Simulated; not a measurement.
# ClGaH4O3: two geometries relaxed

Are the two ends of the reaction (exchange4) separate minima, and which lies lower? Each is relaxed from a guess. Meant to form: Ga1–O6, H5–Cl2; to break: Ga1–Cl2, H5–O6. The start is a guess near the saddle point, from which both ends are pulled out.

All numbers below are computed with an electronic-structure code (RKS B3LYP/def2-SVP).

**1. The structure to begin with**

Bond lengths: Ga1–Cl2 2.615 Å, Ga1–O3 1.738 Å, Ga1–O4 1.744 Å, Ga1–O6 2.196 Å, O3–H7 0.956 Å, O4–H8 0.958 Å, O6–H9 0.961 Å. Angles: Cl2–Ga1–O3 111.5°, Cl2–Ga1–O4 116.0°, Cl2–Ga1–O6 73.3°, O3–Ga1–O4 121.9°, O3–Ga1–O6 120.2°, O4–Ga1–O6 104.1°, Ga1–O3–H7 119.3°, Ga1–O4–H8 115.5°, Ga1–O6–H9 112.1°.

As a file:

```xyz
9

Ga   -0.4636    0.1574    0.1083
Cl    1.5361    1.7681   -0.3848
O    -1.7704    0.4041   -1.0105
O    -0.7456   -0.2198    1.7877
H     1.7821    0.0374   -0.5378
O     1.2425   -1.1087   -0.4460
H    -1.5720    0.6193   -1.9204
H    -1.6515   -0.1270    2.0845
H     1.6423   -1.5309    0.3191
```

**2. A restrained relaxation towards end A**

Springs on the bonds that form and break draw the guess towards this end; the thresholds are loose.

input.yaml reads:

```yaml
crystal:
  periodic: [false, false, false]
  atoms:
    - { symbol: Ga, position_ang: [-0.4636, 0.1574, 0.1083] }
    - { symbol: Cl, position_ang: [1.5361, 1.7681, -0.3848] }
    - { symbol: O, position_ang: [-1.7704, 0.4041, -1.0105] }
    - { symbol: O, position_ang: [-0.7456, -0.2198, 1.7877] }
    - { symbol: H, position_ang: [1.7821, 0.0374, -0.5378] }
    - { symbol: O, position_ang: [1.2425, -1.1087, -0.446] }
    - { symbol: H, position_ang: [-1.572, 0.6193, -1.9204] }
    - { symbol: H, position_ang: [-1.6515, -0.127, 2.0845] }
    - { symbol: H, position_ang: [1.6423, -1.5309, 0.3191] }
basis:
  gaussian: { orbitals: def2-SVP }
hamiltonian:
  xc: b3lyp
relax:
  f_tol: 0.15
  max_steps: 25
  restrain:
    - { distance: [0, 5], at: 3.18, k: 30.0 }
    - { distance: [4, 1], at: 2.63, k: 30.0 }
    - { distance: [0, 1], at: 2.24, k: 30.0 }
    - { distance: [4, 5], at: 0.97, k: 30.0 }
```

The run is started by

```console
> dft run input.yaml --threads 2 --pin off --max-ram 3072MiB --backend cpu --events-out ev --progress --plain --runs-dir out
```

What it wrote, cut to the lines that bear on the results:

```text
Warning: RAYON_NUM_THREADS=2 ignored (pool sized by the plan → 2); use --threads N
[...]
Functional definition: B3LYP
[...]
1140 factors; integrals over basis functions are off by at most 4.4e-4 eV
[...]
mean field -71095.60697626 eV, -2612.7153660442 hartree, gradient 2.5e-5 eV, S^2 0.000000; 0 other end points of the search recorded, 0 dependent functions left out
[...]
reference -71095.60722052 eV, -2612.7153750206 hartree; 38, 38 occupied and 74, 74 virtual orbitals, 1140 factors
relax step   1: F+E_penalty+E_count = -71095.60697626 eV  Δ(F+E_penalty+E_count) = +0.000e0 eV  max|allowed force component| = 3.583e0 eV/Å  E_restraint = 29.47940903 eV  max|allowed force component, restraints' pulls added| = 3.620e1 eV/Å  Δτ_max = 0.0000 Å  (26 SCF iters, accepted)
[...]
relax step   6: F+E_penalty+E_count = -71096.28958505 eV  Δ(F+E_penalty+E_count) = +1.212e-3 eV  max|allowed force component| = 1.043e0 eV/Å  E_restraint = 0.00983337 eV  max|allowed force component, restraints' pulls added| = 4.623e-1 eV/Å  Δτ_max = 0.2000 Å  (32 SCF iters, accepted)
[...]
relax step   7: F+E_penalty+E_count = -71096.34677865 eV  Δ(F+E_penalty+E_count) = -5.719e-2 eV  max|allowed force component| = 7.924e-1 eV/Å  E_restraint = 0.01049064 eV  max|allowed force component, restraints' pulls added| = 1.086e-1 eV/Å  Δτ_max = 0.1669 Å  (30 SCF iters, accepted)
  distance Ga 0 - O 5 = 3.1666 Å
  distance H 4 - Cl 1 = 2.6306 Å
  distance Ga 0 - Cl 1 = 2.2172 Å
  distance H 4 - O 5 = 0.9703 Å
1141 factors; integrals over basis functions are off by at most 6.6e-4 eV
[...]
mean field -71096.34677865 eV, -2612.7425532807 hartree, gradient 8.7e-5 eV, S^2 0.000000; 1 other end points of the search recorded, 0 dependent functions left out
[...]
reference -71096.34702913 eV, -2612.7425624855 hartree; 38, 38 occupied and 74, 74 virtual orbitals, 1141 factors
Total energy: -71096.34702913 eV, -2612.7425624855 hartree
Atom 0 at    -0.648156     0.706043     0.135391 Å, force     0.792364     0.068790    -0.245883 eV/Å
Atom 1 at     1.148556     1.916095    -0.337371 Å, force    -0.567486    -0.321431     0.146708 eV/Å
Atom 2 at    -1.966741     0.489812    -1.037434 Å, force     0.017545     0.016071    -0.026027 eV/Å
Atom 3 at    -0.768542     0.101879     1.799036 Å, force     0.108573     0.033868     0.062271 eV/Å
Atom 4 at     2.082128    -0.533548    -0.555815 Å, force     0.016247    -0.000908     0.020556 eV/Å
Atom 5 at     1.641427    -1.394269    -0.476268 Å, force    -0.289754     0.194911     0.045824 eV/Å
Atom 6 at    -1.771416     0.827861    -1.922293 Å, force     0.004285    -0.007025     0.031465 eV/Å
Atom 7 at    -1.542545    -0.453091     1.958619 Å, force    -0.073803    -0.014701    -0.035277 eV/Å
Atom 8 at     1.825189    -1.660881     0.436235 Å, force    -0.007971     0.030425     0.000363 eV/Å
Dipole moment:    -0.066514    -0.067047     0.035963 e Å
```

It took 21 s on 2 threads of Arm Neoverse V2, shared host; peak memory 0.28 GiB.

The steps of the relaxation:

```
step  energy from step 1 (eV)  largest force component (eV/Å)
   1                   0.0000                          3.5828
   2                  -0.2742                          3.8072
   3                  -0.5493                          2.1928
   4                  -0.5882                          2.1113
   5                  -0.6838                          1.2999
   6                  -0.6826                          1.0429
   7                  -0.7398                          0.7924
```

Step 1 is the start. Energies and forces in the table leave out the springs, which the log lists apart; the run stops on the force with the springs' pull added.

After: Bond lengths: Ga1–Cl2 2.217 Å, Ga1–O3 1.778 Å, Ga1–O4 1.774 Å, H5–O6 0.970 Å, O3–H7 0.967 Å, O4–H8 0.966 Å, O6–H9 0.968 Å. Angles: Cl2–Ga1–O3 121.8°, Cl2–Ga1–O4 116.2°, O3–Ga1–O4 121.8°, Ga1–O3–H7 114.3°, Ga1–O4–H8 113.9°, H5–O6–H9 103.6°.

Pairs that crossed the distance rule for bonds on the way: came closer H5–O6; moved apart Ga1–O6.

**3. End point A**

It starts where the restrained run ended.

input.yaml reads:

```yaml
crystal:
  periodic: [false, false, false]
  atoms:
    - { symbol: Ga, position_ang: [-0.648156, 0.706043, 0.135391] }
    - { symbol: Cl, position_ang: [1.148556, 1.916095, -0.337371] }
    - { symbol: O, position_ang: [-1.966741, 0.489812, -1.037434] }
    - { symbol: O, position_ang: [-0.768542, 0.101879, 1.799036] }
    - { symbol: H, position_ang: [2.082128, -0.533548, -0.555815] }
    - { symbol: O, position_ang: [1.641427, -1.394269, -0.476268] }
    - { symbol: H, position_ang: [-1.771416, 0.827861, -1.922293] }
    - { symbol: H, position_ang: [-1.542545, -0.453091, 1.958619] }
    - { symbol: H, position_ang: [1.825189, -1.660881, 0.436235] }
basis:
  gaussian: { orbitals: def2-SVP }
hamiltonian:
  xc: b3lyp
relax:
  f_tol: 0.03
  max_steps: 50
output:
  orbitals: {}
```

The run is started by

```console
> dft run input.yaml --threads 2 --pin off --max-ram 3072MiB --backend cpu --events-out ev --progress --plain --runs-dir out
```

What it wrote:

```text
Warning: RAYON_NUM_THREADS=2 ignored (pool sized by the plan → 2); use --threads N
The last accepted step is kept in <dir> (removed where the run ends without a failure and the disk answers)
Engine: dft, aarch64-unknown-linux-gnu
Functional definition: B3LYP
  parameter a0 = 0.2
  parameter ax = 0.72
  parameter ac = 0.81
  exchange = (1 - a0 - ax)*slater_x + ax*b88_x + a0*exact_x
  correlation = (1 - ac)*vwn_rpa_c + ac*lyp_c
1141 factors; integrals over basis functions are off by at most 2.8e-4 eV
mean field evaluation 1: about -71082.4448 eV, gradient 9.0e1 eV
mean field evaluation 2: about -71040.6280 eV, gradient 1.7e2 eV
mean field evaluation 4: about -71096.1586 eV, gradient 1.0e1 eV
mean field evaluation 8: about -71096.3466 eV, gradient 2.7e-1 eV
mean field evaluation 16: about -71096.3468 eV, gradient 2.7e-5 eV
mean field -71096.34677292 eV, -2612.7425530700 hartree, gradient 2.7e-5 eV, S^2 0.000000; 0 other end points of the search recorded, 0 dependent functions left out
the calculation of the forces begins
reference -71096.34702308 eV, -2612.7425622635 hartree; 38, 38 occupied and 74, 74 virtual orbitals, 1141 factors
relax step   1: F+E_penalty+E_count = -71096.34677292 eV  Δ(F+E_penalty+E_count) = +0.000e0 eV  max|allowed force component| = 7.919e-1 eV/Å  Δτ_max = 0.0000 Å  (26 SCF iters, accepted)
these checks for a lower state are left out or cut short: starts, cluster_reference, orbital_swaps, neighbouring_geometries, increment
1141 factors; integrals over basis functions are off by at most 2.9e-4 eV
mean field -71096.45681876 eV, -2612.7465971802 hartree, gradient 2.0e-5 eV, S^2 0.000000; 0 other end points of the search recorded, 0 dependent functions left out
the calculation of the forces begins
reference -71096.45707024 eV, -2612.7466064217 hartree; 38, 38 occupied and 74, 74 virtual orbitals, 1141 factors
relax step   2: F+E_penalty+E_count = -71096.45681876 eV  Δ(F+E_penalty+E_count) = -1.100e-1 eV  max|allowed force component| = 7.209e-1 eV/Å  Δτ_max = 0.1961 Å  (28 SCF iters, accepted)
these checks for a lower state are left out or cut short: starts, cluster_reference, orbital_swaps, neighbouring_geometries, increment
1141 factors; integrals over basis functions are off by at most 2.9e-4 eV
mean field -71096.62432283 eV, -2612.7527528413 hartree, gradient 9.7e-6 eV, S^2 0.000000; 0 other end points of the search recorded, 0 dependent functions left out
the calculation of the forces begins
reference -71096.62457200 eV, -2612.7527619982 hartree; 38, 38 occupied and 74, 74 virtual orbitals, 1141 factors
relax step   3: F+E_penalty+E_count = -71096.62432283 eV  Δ(F+E_penalty+E_count) = -1.675e-1 eV  max|allowed force component| = 8.486e-1 eV/Å  Δτ_max = 0.1905 Å  (29 SCF iters, accepted)
these checks for a lower state are left out or cut short: starts, cluster_reference, orbital_swaps, neighbouring_geometries, increment
1141 factors; integrals over basis functions are off by at most 3.1e-4 eV
mean field evaluation 32: about -71096.8175 eV, gradient 2.6e-1 eV
mean field -71096.81484739 eV, -2612.7597544897 hartree, gradient 1.0e-5 eV, S^2 0.000000; 0 other end points of the search recorded, 0 dependent functions left out
the calculation of the forces begins
reference -71096.81509290 eV, -2612.7597635118 hartree; 38, 38 occupied and 74, 74 virtual orbitals, 1141 factors
relax step   4: F+E_penalty+E_count = -71096.81484739 eV  Δ(F+E_penalty+E_count) = -1.905e-1 eV  max|allowed force component| = 5.175e-1 eV/Å  Δτ_max = 0.1960 Å  (29 SCF iters, accepted)
these checks for a lower state are left out or cut short: starts, cluster_reference, orbital_swaps, neighbouring_geometries, increment
1141 factors; integrals over basis functions are off by at most 2.9e-4 eV
mean field -71096.86586949 eV, -2612.7616295174 hartree, gradient 1.6e-5 eV, S^2 0.000000; 0 other end points of the search recorded, 0 dependent functions left out
the calculation of the forces begins
reference -71096.86611421 eV, -2612.7616385104 hartree; 38, 38 occupied and 74, 74 virtual orbitals, 1141 factors
relax step   5: F+E_penalty+E_count = -71096.86586949 eV  Δ(F+E_penalty+E_count) = -5.102e-2 eV  max|allowed force component| = 1.006e0 eV/Å  Δτ_max = 0.1924 Å  (28 SCF iters, accepted)
these checks for a lower state are left out or cut short: starts, cluster_reference, orbital_swaps, neighbouring_geometries, increment
1141 factors; integrals over basis functions are off by at most 2.9e-4 eV
mean field -71096.90037470 eV, -2612.7628975604 hartree, gradient 1.8e-5 eV, S^2 0.000000; 0 other end points of the search recorded, 0 dependent functions left out
the calculation of the forces begins
reference -71096.90061979 eV, -2612.7629065673 hartree; 38, 38 occupied and 74, 74 virtual orbitals, 1141 factors
relax step   6: F+E_penalty+E_count = -71096.90037470 eV  Δ(F+E_penalty+E_count) = -3.451e-2 eV  max|allowed force component| = 5.649e-1 eV/Å  Δτ_max = 0.1100 Å  (28 SCF iters, accepted)
these checks for a lower state are left out or cut short: starts, cluster_reference, orbital_swaps, neighbouring_geometries, increment
1141 factors; integrals over basis functions are off by at most 2.8e-4 eV
mean field -71096.89784918 eV, -2612.7628047491 hartree, gradient 8.4e-6 eV, S^2 0.000000; 0 other end points of the search recorded, 0 dependent functions left out
the calculation of the forces begins
reference -71096.89809302 eV, -2612.7628137102 hartree; 38, 38 occupied and 74, 74 virtual orbitals, 1141 factors
relax step   7: F+E_penalty+E_count = -71096.89784918 eV  Δ(F+E_penalty+E_count) = +2.526e-3 eV  max|allowed force component| = 4.384e-1 eV/Å  Δτ_max = 0.0682 Å  (29 SCF iters, rejected (line search))
these checks for a lower state are left out or cut short: starts, cluster_reference, orbital_swaps, neighbouring_geometries, increment
1141 factors; integrals over basis functions are off by at most 2.8e-4 eV
mean field -71096.91219541 eV, -2612.7633319634 hartree, gradient 7.1e-5 eV, S^2 0.000000; 0 other end points of the search recorded, 0 dependent functions left out
the calculation of the forces begins
reference -71096.91243993 eV, -2612.7633409494 hartree; 38, 38 occupied and 74, 74 virtual orbitals, 1141 factors
relax step   8: F+E_penalty+E_count = -71096.91219541 eV  Δ(F+E_penalty+E_count) = -1.182e-2 eV  max|allowed force component| = 1.132e-1 eV/Å  Δτ_max = 0.0332 Å  (26 SCF iters, accepted)
these checks for a lower state are left out or cut short: starts, cluster_reference, orbital_swaps, neighbouring_geometries, increment
1141 factors; integrals over basis functions are off by at most 2.8e-4 eV
mean field evaluation 64: about -71096.8196 eV, gradient 6.2e0 eV
mean field -71096.92266773 eV, -2612.7637168140 hartree, gradient 1.8e-5 eV, S^2 0.000000; 0 other end points of the search recorded, 0 dependent functions left out
the calculation of the forces begins
reference -71096.92291233 eV, -2612.7637258028 hartree; 38, 38 occupied and 74, 74 virtual orbitals, 1141 factors
relax step   9: F+E_penalty+E_count = -71096.92266773 eV  Δ(F+E_penalty+E_count) = -1.047e-2 eV  max|allowed force component| = 9.830e-2 eV/Å  Δτ_max = 0.1000 Å  (28 SCF iters, accepted)
these checks for a lower state are left out or cut short: starts, cluster_reference, orbital_swaps, neighbouring_geometries, increment
1141 factors; integrals over basis functions are off by at most 3.0e-4 eV
mean field -71096.92627717 eV, -2612.7638494586 hartree, gradient 1.5e-5 eV, S^2 0.000000; 0 other end points of the search recorded, 0 dependent functions left out
the calculation of the forces begins
reference -71096.92652252 eV, -2612.7638584748 hartree; 38, 38 occupied and 74, 74 virtual orbitals, 1141 factors
relax step  10: F+E_penalty+E_count = -71096.92627717 eV  Δ(F+E_penalty+E_count) = -3.609e-3 eV  max|allowed force component| = 4.184e-1 eV/Å  Δτ_max = 0.1331 Å  (29 SCF iters, accepted)
these checks for a lower state are left out or cut short: starts, cluster_reference, orbital_swaps, neighbouring_geometries, increment
1141 factors; integrals over basis functions are off by at most 2.8e-4 eV
mean field -71096.93289697 eV, -2612.7640927317 hartree, gradient 5.7e-5 eV, S^2 0.000000; 0 other end points of the search recorded, 0 dependent functions left out
the calculation of the forces begins
reference -71096.93314194 eV, -2612.7641017340 hartree; 38, 38 occupied and 74, 74 virtual orbitals, 1141 factors
relax step  11: F+E_penalty+E_count = -71096.93289697 eV  Δ(F+E_penalty+E_count) = -6.620e-3 eV  max|allowed force component| = 8.517e-2 eV/Å  Δτ_max = 0.0409 Å  (25 SCF iters, accepted)
these checks for a lower state are left out or cut short: starts, cluster_reference, orbital_swaps, neighbouring_geometries, increment
1141 factors; integrals over basis functions are off by at most 2.8e-4 eV
mean field -71096.92880785 eV, -2612.7639424591 hartree, gradient 6.7e-5 eV, S^2 0.000000; 0 other end points of the search recorded, 0 dependent functions left out
the calculation of the forces begins
reference -71096.92905308 eV, -2612.7639514712 hartree; 38, 38 occupied and 74, 74 virtual orbitals, 1141 factors
relax step  12: F+E_penalty+E_count = -71096.92880785 eV  Δ(F+E_penalty+E_count) = +4.089e-3 eV  max|allowed force component| = 2.967e-1 eV/Å  Δτ_max = 0.0394 Å  (25 SCF iters, rejected (line search))
these checks for a lower state are left out or cut short: starts, cluster_reference, orbital_swaps, neighbouring_geometries, increment
1141 factors; integrals over basis functions are off by at most 2.8e-4 eV
mean field -71096.93449468 eV, -2612.7641514463 hartree, gradient 5.8e-5 eV, S^2 0.000000; 0 other end points of the search recorded, 0 dependent functions left out
the calculation of the forces begins
reference -71096.93473981 eV, -2612.7641604549 hartree; 38, 38 occupied and 74, 74 virtual orbitals, 1141 factors
relax step  13: F+E_penalty+E_count = -71096.93449468 eV  Δ(F+E_penalty+E_count) = -1.598e-3 eV  max|allowed force component| = 1.445e-2 eV/Å  Δτ_max = 0.0192 Å  (25 SCF iters, accepted)
1141 factors; integrals over basis functions are off by at most 2.8e-4 eV
mean field evaluation 96: about -71050.3484 eV, gradient 1.6e2 eV
mean field -71096.93449468 eV, -2612.7641514463 hartree, gradient 5.8e-5 eV, S^2 0.000000; 1 other end points of the search recorded, 0 dependent functions left out
the calculation of the forces begins
reference -71096.93473981 eV, -2612.7641604549 hartree; 38, 38 occupied and 74, 74 virtual orbitals, 1141 factors
Total energy: -71096.93473981 eV, -2612.7641604549 hartree
Atom 0 at    -0.292254     0.453686    -0.030301 Å, force    -0.004468     0.011879     0.008977 eV/Å
Atom 1 at     1.053942     2.152464    -0.334473 Å, force    -0.001577    -0.002057     0.004381 eV/Å
Atom 2 at    -1.702046     0.238830    -1.112031 Å, force    -0.000466    -0.004932    -0.004047 eV/Å
Atom 3 at    -0.385397    -0.279118     1.622604 Å, force     0.003958    -0.006736    -0.008676 eV/Å
Atom 4 at     2.036548    -0.582784    -0.401634 Å, force     0.008248    -0.011237     0.002452 eV/Å
Atom 5 at     1.172703    -1.026704    -0.369361 Å, force    -0.007640     0.014454    -0.011530 eV/Å
Atom 6 at    -1.698505     0.828304    -1.876736 Å, force     0.000888    -0.003937    -0.005485 eV/Å
Atom 7 at    -1.278218    -0.366781     1.978431 Å, force     0.006539     0.002698     0.005368 eV/Å
Atom 8 at     1.093126    -1.417996     0.523601 Å, force    -0.005482    -0.000133     0.008561 eV/Å
Dipole moment:     0.279248    -0.362209    -0.000032 e Å
```

It took 36 s on 2 threads of Arm Neoverse V2, shared host; peak memory 0.28 GiB.

Step by step:

```csv
step,energy from step 1 (eV),largest force component (eV/Å)
1,0.0000,0.7919
2,-0.1100,0.7209
3,-0.2775,0.8486
4,-0.4681,0.5175
5,-0.5191,1.0063
6,-0.5536,0.5649
7x,-0.5511,0.4384
8,-0.5654,0.1132
9,-0.5759,0.0983
10,-0.5795,0.4184
11,-0.5861,0.0852
12x,-0.5820,0.2967
13,-0.5877,0.0145
```

Step 1 is the start. 2 steps were tried and not accepted (marked x).

After: Bond lengths: Ga1–Cl2 2.189 Å, Ga1–O3 1.790 Å, Ga1–O4 1.810 Å, Ga1–O6 2.110 Å, H5–O6 0.972 Å, O3–H7 0.966 Å, O4–H8 0.965 Å, O6–H9 0.978 Å. Angles: Cl2–Ga1–O3 119.6°, Cl2–Ga1–O4 118.2°, Cl2–Ga1–O6 95.5°, O3–Ga1–O4 117.6°, O3–Ga1–O6 111.4°, O4–Ga1–O6 84.2°, Ga1–O3–H7 113.7°, Ga1–O4–H8 114.9°, Ga1–O6–H5 107.6°, Ga1–O6–H9 94.4°, H5–O6–H9 106.6°.

Pairs that crossed the distance rule for bonds on the way: came closer Ga1–O6.

[end of part 1 of 2]
